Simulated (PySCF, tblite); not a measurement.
# C3H9FGe: geometry, infrared bands, NMR shifts and spin-spin couplings

Wanted: the infrared bands, NMR shifts and spin-spin couplings of C3H9FGe (`CC[C@H](F)[GeH3]`), by calculation.

Programs: tblite 0.8.0 and PySCF 2.14.0, with density-fitted response routines of our own. Each step states its level of theory. These are calculated values for one molecule in the gas phase, unless marked as measured. Atoms are numbered from 0 throughout.

## Step 1: The starting structure

14 atoms, charge 0, multiplicity 1; geometry from: force field or distance geometry start.

Bonds of the start (Å): C0–C1 1.52, C1–C2 1.50, C2–F3 1.41, C2–Ge4 1.97, C0–H5 1.11, C0–H6 1.12, C0–H7 1.11, C1–H8 1.11, C1–H9 1.13, C2–H10 1.11, Ge4–H11 1.55, Ge4–H12 1.55, Ge4–H13 1.56.

## Step 2: Relaxing the molecule with GFN2-xTB

The job: settings as JSON, then the geometry in Å.

```
{"job": {"kind": "relax", "xc": "GFN2-xTB", "basis": "xTB"}, "charge": 0, "multiplicity": 1}
C      1.438800    -0.622600     0.277400
C      0.836000     0.771900     0.187300
C     -0.383000     0.686200    -0.678000
F     -0.970800     1.959400    -0.792900
Ge    -1.727100    -0.527700     0.094200
H      2.502700    -0.473700     0.554400
H      1.475600    -1.072200    -0.743800
H      0.919200    -1.257500     1.027500
H      1.601100     1.413100    -0.301400
H      0.566500     1.175100     1.207400
H     -0.066100     0.365800    -1.690200
H     -1.006600    -1.820900     0.544200
H     -2.793500    -0.816700    -0.999300
H     -2.393400     0.219400     1.291000
```

Launch:

```bash
$ OMP_NUM_THREADS=1 python probes_run.py task.json out
```

One launch serves the whole session: the jobs run in the order shown.

Log:

```text
step      E/eV     max force
  0    -480.13545    1.128
  1    -480.24109    0.770
  2    -480.33614    0.793
  3    -480.36760    0.612
  4    -480.39506    0.329
  5    -480.40720    0.261
  6    -480.41922    0.313
  7    -480.42786    0.240
  8    -480.43523    0.235
  9    -480.43997    0.160
 10    -480.44423    0.218
 11    -480.44865    0.234
 12    -480.45300    0.207
 13    -480.45631    0.190
 14    -480.45885    0.151
 15    -480.46141    0.151
 16    -480.46425    0.158
 17    -480.46689    0.153
 18    -480.46910    0.149
 19    -480.47131    0.146
 20    -480.47396    0.204
 21    -480.47659    0.175
 22    -480.47842    0.096
 23    -480.47965    0.075
 24    -480.48084    0.093
 25    -480.48196    0.109
 26    -480.48275    0.081
 27    -480.48324    0.062
 28    -480.48367    0.053
 29    -480.48421    0.072
 30    -480.48487    0.073
 31    -480.48556    0.071
 32    -480.48624    0.055
 33    -480.48699    0.066
 34    -480.48789    0.083
 35    -480.48888    0.071
 36    -480.48991    0.076
 37    -480.49097    0.079
 38    -480.49215    0.099
 39    -480.49355    0.102
 40    -480.49511    0.096
 41    -480.49662    0.097
 42    -480.49795    0.085
 43    -480.49922    0.094
 44    -480.50053    0.097
 45    -480.50184    0.117
 46    -480.50300    0.104
 47    -480.50388    0.086
 48    -480.50434    0.097
 49    -480.50516    0.071
 50    -480.50594    0.063
 51    -480.50677    0.062
 52    -480.50736    0.057
 53    -480.50783    0.053
 54    -480.50848    0.068
 55    -480.50934    0.103
 56    -480.51040    0.114
 57    -480.51119    0.074
 58    -480.51155    0.037
 59    -480.51171    0.035
 60    -480.51188    0.036
 61    -480.51212    0.049
 62    -480.51239    0.059
 63    -480.51261    0.040
 64    -480.51272    0.027
 65    -480.51279    0.022
 66    -480.51285    0.025
 67    -480.51291    0.025
 68    -480.51298    0.018
 69    -480.51304    0.020
 70    -480.51312    0.029
 71    -480.51321    0.040
 72    -480.51333    0.037
 73    -480.51344    0.025
 74    -480.51353    0.027
 75    -480.51362    0.029
 76    -480.51376    0.046
 77    -480.51396    0.054
 78    -480.51419    0.039
 79    -480.51438    0.038
 80    -480.51455    0.040
 81    -480.51472    0.037
 82    -480.51493    0.045
 83    -480.51513    0.038
 84    -480.51530    0.030
 85    -480.51546    0.033
 86    -480.51569    0.048
 87    -480.51604    0.054
 88    -480.51647    0.058
 89    -480.51687    0.058
 90    -480.51720    0.054
 91    -480.51754    0.042
 92    -480.51778    0.039
 93    -480.51806    0.034
 94    -480.51824    0.040
 95    -480.51836    0.033
 96    -480.51845    0.021
 97    -480.51852    0.016
 98    -480.51860    0.018
 99    -480.51868    0.023
100    -480.51881    0.025
101    -480.51895    0.026
102    -480.51909    0.022
103    -480.51921    0.021
104    -480.51931    0.019
105    -480.51937    0.022
106    -480.51944    0.021
107    -480.51953    0.019
108    -480.51979    0.029
109    -480.51993    0.025
110    -480.52004    0.026
111    -480.52011    0.023
112    -480.52017    0.018
113    -480.52023    0.019
114    -480.52028    0.019
115    -480.52035    0.016
116    -480.52039    0.013
117    -480.52041    0.007
```

The steps of the relaxation: (not every step is listed)

```csv
step,energy from step 0 (eV),largest force (eV/Å)
0,0.0000,1.1284
1,-0.1056,0.7700
2,-0.2007,0.7930
3,-0.2321,0.6120
4,-0.2596,0.3291
5,-0.2717,0.2614
6,-0.2838,0.3129
7,-0.2924,0.2395
8,-0.2998,0.2348
18,-0.3337,0.1492
28,-0.3482,0.0530
38,-0.3567,0.0989
48,-0.3689,0.0971
58,-0.3761,0.0372
68,-0.3775,0.0178
78,-0.3787,0.0387
88,-0.3810,0.0577
98,-0.3832,0.0177
108,-0.3843,0.0291
112,-0.3847,0.0181
113,-0.3848,0.0194
114,-0.3848,0.0194
115,-0.3849,0.0164
116,-0.3849,0.0128
117,-0.3850,0.0073
```

Close pairs (by a distance rule), those that changed most:

```csv
bond,before (Å),after (Å),change (Å)
Ge4–H13,1.560,1.494,-0.066
Ge4–H12,1.555,1.490,-0.064
Ge4–H11,1.547,1.496,-0.051
C1–H9,1.130,1.093,-0.036
C0–H6,1.116,1.088,-0.028
C2–Ge4,1.969,1.994,+0.025
C0–H5,1.109,1.087,-0.022
C1–C2,1.497,1.519,+0.021
```

The next job starts from the end point, and lists it.

## Step 3: Vibrational analysis with GFN2-xTB

The job: settings as JSON, then the geometry in Å.

```
{"job": {"kind": "ir", "xc": "GFN2-xTB", "basis": "xTB"}, "charge": 0, "multiplicity": 1}
C      1.563362    -0.521465     0.396137
C      0.866121     0.795097     0.092615
C     -0.372694     0.570158    -0.756501
F     -0.977512     1.800577    -1.009384
Ge    -1.793769    -0.547673     0.084614
H      2.469023    -0.348869     0.972163
H      1.832400    -1.033800    -0.525610
H      0.905397    -1.172527     0.973465
H      1.545124     1.471141    -0.434013
H      0.567033     1.282594     1.024084
H     -0.093253     0.179923    -1.742307
H     -1.511404    -2.009616    -0.059119
H     -3.093991    -0.242472    -0.576918
H     -1.906516    -0.223542     1.538608
```

Log:

```text
mode    cm-1     km/mol
  1      86.7      0.40
  2     107.6      0.21
  3     173.7      1.07
  4     214.4      4.45
  5     243.0      3.55
  6     311.9      6.94
  7     417.1     13.51
  8     482.1     23.62
  9     523.6     90.78
 10     601.8     56.72
 11     753.9    386.29
 12     834.5     20.45
 13     846.4    106.26
 14     856.3     85.22
 15     932.4     17.01
 16     993.7     61.52
 17    1039.8      6.97
 18    1097.6      1.01
 19    1128.3      0.63
 20    1211.4      3.97
 21    1250.9      9.95
 22    1276.2      2.16
 23    1334.6      3.32
 24    1409.9      3.54
 25    1486.8      1.39
 26    1492.9      4.68
 27    1495.5      3.26
 28    1993.2    119.31
 29    2079.0    454.96
 30    2104.8    423.36
 31    2892.3     43.36
 32    2958.9     28.74
 33    2973.9     24.96
 34    2990.7     64.43
 35    3026.8     36.60
 36    3042.9     26.69
```

The strongest bands and the atoms that carry them (share of the mass-weighted mode):

```csv
cm⁻¹,km/mol,atoms
524,90.8,"H12 41 %, H11 21 %, H13 13 %"
754,386.3,"H12 32 %, H13 31 %, H11 31 %"
846,106.3,"H11 42 %, H13 40 %, H12 10 %"
856,85.2,"H12 47 %, H13 24 %, H11 20 %"
1993,119.3,"H11 48 %, H13 33 %, H12 18 %"
2079,455.0,"H13 52 %, H11 45 %"
2105,423.4,"H12 79 %, H13 14 %"
2991,64.4,H7 88 %
```

## Step 4: Shielding tensors: PBE0/pcSseg-1

Same as in step 3 but for these lines:

```diff
@@ -1,2 +1,2 @@
-{"job": {"kind": "ir", "xc": "GFN2-xTB", "basis": "xTB"}, "charge": 0, "multiplicity": 1}
+{"job": {"kind": "nmr", "xc": "PBE0", "basis": "pcSseg-1"}, "charge": 0, "multiplicity": 1}
 C      1.563362    -0.521465     0.396137
```

With the program's defaults for keys left out, this is: GIAO PBE0/pcSseg-1 NMR shielding, non-relativistic, gas phase.

Log:

```text
coarse grid: 50504 points
cycle   1  E = -2295.7346155468  dE = -3.924e-01  |g| = 9.469e-01  |ddm| = 3.206e+00
cycle   2  E = -2295.6953258958  dE =  3.929e-02  |g| = 1.033e+00  |ddm| = 1.023e+00
cycle   3  E = -2295.8092698617  dE = -1.139e-01  |g| = 1.340e-01  |ddm| = 6.657e-01
cycle   4  E = -2295.8114740133  dE = -2.204e-03  |g| = 5.608e-02  |ddm| = 1.005e-01
cycle   5  E = -2295.8119146451  dE = -4.406e-04  |g| = 5.074e-03  |ddm| = 3.741e-02
cycle   6  E = -2295.8119197184  dE = -5.073e-06  |g| = 1.592e-03  |ddm| = 6.099e-03
final grid: 106616 points
cycle   7  E = -2295.8119213612  dE =  2.734e-07  |g| = 1.958e-03  |ddm| = 3.487e-03
cycle   8  E = -2295.8119207220  dE =  6.392e-07  |g| = 2.557e-03  |ddm| = 3.983e-03
cycle   9  E = -2295.8119223223  dE = -1.600e-06  |g| = 1.964e-04  |ddm| = 2.179e-03
cycle  10  E = -2295.8119223276  dE = -5.335e-09  |g| = 3.062e-05  |ddm| = 1.329e-04
cycle  11  E = -2295.8119223278  dE = -1.464e-10  |g| = 3.432e-06  |ddm| = 2.308e-05
converged SCF energy = -2295.8119223278

GIAO shielding tensors (ppm)
atom      isotropic    diamagn.    paramagn.     s11        s22        s33       span
  0 C      175.426     249.478     -74.052    167.936    173.294    185.047     17.111
  1 C      153.775     247.514     -93.738    139.162    153.463    168.701     29.539
  2 C       91.083     245.826    -154.743     43.408     72.556    157.286    113.879
  3 F      395.816     474.365     -78.550    345.243    400.444    441.760     96.516
  4 Ge    1563.341    2755.966   -1192.625   1459.530   1555.449   1675.046    215.515
  5 H       30.430      28.889       1.541     25.932     27.276     38.084     12.152
  6 H       31.005      30.532       0.473     26.994     28.697     37.325     10.332
  7 H       30.972      31.223      -0.251     25.514     32.008     35.395      9.882
  8 H       29.376      29.956      -0.580     24.984     27.769     35.374     10.391
  9 H       29.744      31.188      -1.445     26.555     28.622     34.054      7.499
 10 H       26.568      30.860      -4.292     24.211     27.039     28.456      4.245
 11 H       27.901      29.342      -1.442     21.113     23.454     39.135     18.022
 12 H       28.070      28.905      -0.835     21.581     22.748     39.883     18.302
 13 H       28.243      29.409      -1.166     21.917     23.851     38.961     17.043
```

It took 34 s on 1 thread of Arm Neoverse N1, shared host; peak memory 0.67 GiB.

The references, computed at this level on geometries of the same kind, shield at (ppm): 1H TMS 31.72, 13C TMS 186.9, 19F CFCl3 170.9, 73Ge GeMe4 1331. Their shielding less the atom's gives the shift. The references are single molecules in the gas phase, so shifts against H2O, NH3, PH3, H3PO4 or CFCl3 are not on the usual liquid scales and can be off by tens of ppm. Atoms listed in one row are averaged.

```csv
atoms,environment,σ (ppm),δ (ppm)
C2,sp3 CH bonded to F and Ge,91.1,95.8
C1,sp3 CH2,153.8,33.1
C0,methyl carbon,175.4,11.5
H10,hydrogen on an sp3 CH bonded to F and Ge,26.57,5.15
"H11, H12, H13",hydrogen on a germanium bonded to C,28.07,3.65
H8,hydrogen on an sp3 CH2,29.38,2.34
H9,hydrogen on an sp3 CH2,29.74,1.97
"H5, H6, H7",hydrogen on a methyl carbon,30.80,0.91
F3,fluorine on an sp3 carbon,395.8,-224.9
Ge4,"germanium bonded to C, 3 H",1563,-232
```

Charges from the same density, by scheme (e):

```csv
atoms,Mulliken,IAO,Hirshfeld,ESP fit
C0,-0.31,-0.42,-0.11,-0.32
C1,-0.24,-0.26,-0.08,0.03
C2,-0.06,-0.04,-0.01,0.12
F3,-0.34,-0.33,-0.13,-0.27
Ge4,0.21,0.46,0.29,0.20
```

Mayer bond orders: C0–C1 1.04, C1–C2 1.01, C2–F3 0.82, C2–Ge4 0.87.

## Step 5: J couplings: B3LYP/pcSseg-1+pcJ-1

Same as in step 4 but for these lines:

```diff
@@ -1,2 +1,2 @@
-{"job": {"kind": "nmr", "xc": "PBE0", "basis": "pcSseg-1"}, "charge": 0, "multiplicity": 1}
+{"job": {"kind": "j", "xc": "B3LYP", "basis": "pcJ-1"}, "charge": 0, "multiplicity": 1}
 C      1.563362    -0.521465     0.396137
```

Level: B3LYP/pcJ-1 Ge:pcSseg-1 indirect spin-spin coupling, non-relativistic, gas phase.

Log:

```text
coarse grid: 50504 points
cycle   1  E = -2296.3180731265  dE = -4.298e-01  |g| = 1.032e+00  |ddm| = 2.920e+00
cycle   2  E = -2296.2524067526  dE =  6.567e-02  |g| = 1.195e+00  |ddm| = 1.173e+00
cycle   3  E = -2296.4079918129  dE = -1.556e-01  |g| = 1.626e-01  |ddm| = 7.871e-01
cycle   4  E = -2296.4110499133  dE = -3.058e-03  |g| = 6.982e-02  |ddm| = 1.195e-01
cycle   5  E = -2296.4116986736  dE = -6.488e-04  |g| = 7.771e-03  |ddm| = 4.556e-02
cycle   6  E = -2296.4117115625  dE = -1.289e-05  |g| = 2.510e-03  |ddm| = 9.060e-03
cycle   7  E = -2296.4117130340  dE = -1.471e-06  |g| = 5.591e-04  |ddm| = 2.570e-03
final grid: 106616 points
cycle   8  E = -2296.4117182652  dE = -1.301e-08  |g| = 7.238e-04  |ddm| = 1.941e-03
cycle   9  E = -2296.4117181610  dE =  1.043e-07  |g| = 9.840e-04  |ddm| = 1.466e-03
cycle  10  E = -2296.4117183895  dE = -2.286e-07  |g| = 7.645e-05  |ddm| = 8.265e-04
cycle  11  E = -2296.4117183905  dE = -9.463e-10  |g| = 1.598e-05  |ddm| = 5.955e-05
converged SCF energy = -2296.4117183905

Indirect spin-spin couplings (Hz)
  i      j    bonds     total        FC       PSO       DSO        SD
  0 C    1 C    1     33.150    33.135    -0.195     0.211         -
  0 C    2 C    2      3.729     3.767    -0.123     0.085         -
  0 C    3 F    3     11.655    13.520    -2.155    -0.271     0.561
  0 C    5 H    1    135.743   133.910     1.173     0.660         -
  0 C    6 H    1    131.861   129.937     1.204     0.721         -
  0 C    7 H    1    130.540   128.538     1.206     0.795         -
  0 C    8 H    2     -3.630    -3.716     0.232    -0.146         -
  0 C    9 H    2     -4.098    -4.218     0.219    -0.100         -
  0 C   10 H    3      1.090     0.985    -0.007     0.112         -
  0 C   11 H    4      1.606     1.534    -0.081     0.153         -
  0 C   12 H    4      2.145     2.587     0.221    -0.663         -
  0 C   13 H    4      0.158     0.163    -0.004    -0.002         -
  1 C    2 C    1     36.344    37.246    -1.237     0.335         -
  1 C    3 F    2     16.730    18.389    -2.460     0.103     0.698
  1 C    5 H    2     -3.004    -3.097     0.205    -0.111         -
  1 C    6 H    2     -3.923    -4.069     0.222    -0.075         -
  1 C    7 H    2     -3.791    -3.964     0.185    -0.012         -
  1 C    8 H    1    137.407   135.636     0.777     0.995         -
  1 C    9 H    1    135.925   134.087     0.776     1.061         -
  1 C   10 H    2     -1.569    -1.596    -0.045     0.073         -
  1 C   11 H    3      0.236     0.436     0.079    -0.279         -
  1 C   12 H    3      3.332     3.792     0.236    -0.696         -
  1 C   13 H    3      1.661     1.652    -0.056     0.065         -
  2 C    3 F    1   -229.900  -290.234    34.648     1.110    24.576
  2 C    5 H    3     18.038    17.907     0.389    -0.258         -
  2 C    6 H    3      4.271     4.062    -0.109     0.317         -
  2 C    7 H    3      3.269     3.097    -0.119     0.290         -
  2 C    8 H    2     -5.473    -5.513    -0.124     0.164         -
  2 C    9 H    2     -6.500    -6.560    -0.185     0.245         -
  2 C   10 H    1    154.509   153.424    -0.470     1.555         -
  2 C   11 H    2     11.770    12.316    -0.032    -0.513         -
  2 C   12 H    2      3.615     4.107    -0.012    -0.481         -
  2 C   13 H    2      4.663     5.179    -0.025    -0.491         -
  3 F    5 H    4      5.090     5.038     1.126    -1.190     0.117
  3 F    6 H    4     -2.042    -1.845     0.654    -0.946     0.095
  3 F    7 H    4     -2.527    -2.130     0.702    -1.132     0.034
  3 F    8 H    3     11.786    10.362     1.600     0.229    -0.405
  3 F    9 H    3      7.427     5.961     1.483     0.355    -0.373
  3 F   10 H    2     53.618    45.288    11.689    -0.205    -3.154
  3 F   11 H    3     33.815    36.444     0.745    -3.290    -0.084
  3 F   12 H    3     11.251    10.753     0.410     0.359    -0.271
  3 F   13 H    3     -1.762    -1.326     0.869    -1.108    -0.197
  5 H    6 H    2    -13.647   -13.910     2.810    -2.547         -
  5 H    7 H    2    -13.738   -14.134     2.729    -2.333         -
  5 H    8 H    3      4.549     4.518     0.327    -0.297         -
  5 H    9 H    3      4.101     3.994     0.412    -0.305         -
  5 H   10 H    4     -0.415    -0.551     1.378    -1.242         -
  5 H   11 H    5      1.095     1.016     0.753    -0.674         -
  5 H   12 H    5     -0.951     0.174     1.062    -2.188         -
  6 H    7 H    2    -12.330   -12.820     2.616    -2.126         -
  6 H    8 H    3      3.913     3.830     0.468    -0.386         -
  6 H    9 H    3     16.681    16.540     2.738    -2.598         -
  6 H   10 H    4      0.173    -0.284    -1.345     1.802         -
  6 H   11 H    5      0.471    -0.016    -0.365     0.852         -
  6 H   12 H    5     -1.420    -0.086     0.739    -2.073         -
  6 H   13 H    5     -0.427     0.087     0.743    -1.257         -
  7 H    8 H    3     16.284    16.128     2.714    -2.558         -
  7 H    9 H    3      5.042     4.731     0.196     0.114         -
  7 H   11 H    5      1.530     0.557    -1.366     2.339         -
  7 H   12 H    5     -2.399     0.114     0.743    -3.256         -
  7 H   13 H    5      0.447    -0.021    -0.989     1.457         -
  8 H    9 H    2    -12.112   -12.580     2.191    -1.723         -
  8 H   10 H    3      6.180     5.866     0.044     0.270         -
  8 H   11 H    4     -0.209     0.346     1.135    -1.690         -
  8 H   12 H    4      1.425     2.334     1.196    -2.105         -
  8 H   13 H    4     -0.506    -0.306     1.101    -1.302         -
  9 H   10 H    3     13.461    13.281     2.620    -2.439         -
  9 H   11 H    4     -0.559     0.559     0.682    -1.800         -
  9 H   12 H    4     -1.655    -0.084     0.776    -2.346         -
  9 H   13 H    4      0.775    -0.063    -1.071     1.909         -
 10 H   11 H    3     -0.778    -0.414    -0.035    -0.329         -
 10 H   12 H    3     -1.372    -0.577     0.441    -1.235         -
 10 H   13 H    3      6.120     8.388     1.604    -3.872         -
 11 H   12 H    2      5.080     8.596     1.180    -4.696         -
 11 H   13 H    2      5.257     8.732     1.138    -4.613         -
 12 H   13 H    2      5.774     9.289     1.152    -4.667         -
```

Wall time 92 s (1 thread of Arm Neoverse N1, shared host); peak memory 0.99 GiB.

A choice of the couplings up to four bonds, sorted by the number of bonds, with means over like pairs; isotopes 13C, 19F, 1H:

```csv
pair,bonds,J (Hz),Fermi contact (Hz),dihedral (°)
C2–F3,1,-229.9,-290.2,–
C2–H10,1,154.5,153.4,–
C1–H8,1,137.4,135.6,–
C1–H9,1,135.9,134.1,–
C0–H5,1,132.7,130.8,–
C1–C2,1,36.3,37.2,–
C0–C1,1,33.1,33.1,–
F3–H10,2,53.6,45.3,–
C1–F3,2,16.7,18.4,–
H5–H6,2,-13.2,-13.6,–
H8–H9,2,-12.1,-12.6,–
C2–H11,2,6.7,7.2,–
C2–H9,2,-6.5,-6.6,–
C2–H8,2,-5.5,-5.5,–
H11–H12,2,5.4,8.9,–
C0–H9,2,-4.1,-4.2,–
F3–H11,3,14.4,15.3,–
H9–H10,3,13.5,13.3,174
F3–H8,3,11.8,10.4,-58
C0–F3,3,11.7,13.5,-180
H5–H9,3,8.6,8.4,–
C2–H5,3,8.5,8.4,–
H5–H8,3,8.2,8.2,–
F3–H9,3,7.4,6.0,59
H8–H10,3,6.2,5.9,57
C0–H11,4,1.3,1.4,–
```

The spin-dipole term was solved for some atoms only; pairs without it lack that part.

The response was solved for the nuclei of C, F, H alone, so couplings that need other nuclei can be missing.

Quadrupole couplings from the field gradients of the same density:

```csv
atom,isotope,eQq/h (MHz),η
Ge4,73Ge,-14.7,0.33
```

Shifts (PBE0/pcSseg-1, unscaled) and these couplings together give the proton spectrum at 400 MHz below.

1H NMR δ 5.15 (m, 1H), 3.65 (dd, J = 14.4, 1.3 Hz, 3H), 2.34 (m, 1H), 1.97 (m, 1H), 0.91 (t, J = 8.4 Hz, 3H).

## Step 6: What came out

| quantity | value |
| --- | --- |
| strongest single infrared mode (GFN2-xTB) | 2079 cm⁻¹, 455 km/mol |
| zero-point energy (GFN2-xTB) | 66.7 kcal/mol |
| 13C shifts against TMS (PBE0/pcSseg-1) | 95.8, 33.1, 11.5 ppm |
| 1H shifts against TMS (PBE0/pcSseg-1, means over atoms taken as alike) | 5.15, 3.65, 2.34, 1.97, 0.91 ppm |
| 19F shifts against CFCl3 (PBE0/pcSseg-1) | -224.9 ppm |
| 73Ge shifts against GeMe4 (PBE0/pcSseg-1) | -232 ppm |
| largest coupling of the table (B3LYP/pcSseg-1+pcJ-1) | 1J(C,F) C2–F3, -229.9 Hz |

In words: Relaxing lowered the energy by 0.385 eV in 117 steps; the close pair that moved most is Ge4–H13, from 1.560 to 1.494 Å. No mode is imaginary among the 36: a minimum at this level. The strongest single mode, at 2079 cm⁻¹, moves mainly H13 and H11. GFN2-xTB is a fitted tight-binding method: band positions and strengths are rough. Its intensities can rank the bands wrongly. The most deshielded carbon is C2 (sp3 CH bonded to F and Ge), at 95.8 ppm: deshielded by the electronegative neighbour. H10 (hydrogen on an sp3 CH bonded to F and Ge) lies farthest downfield among hydrogen, at 5.15 ppm; its carbon carries F, hence the downfield position. At PBE0/pcSseg-1: The widest tensor belongs to Ge4: span 216 ppm, with a paramagnetic part of -1193 ppm. Of the pairs tabulated at B3LYP/pcSseg-1+pcJ-1, C2–F3 couples most strongly (-229.9 Hz; Fermi contact -290.2 Hz). Couplings across rotatable bonds belong to this one conformer; where others are populated, the observed values are averages. Spin-orbit coupling is left out, which matters for shieldings and couplings at and beside the heavy atoms.
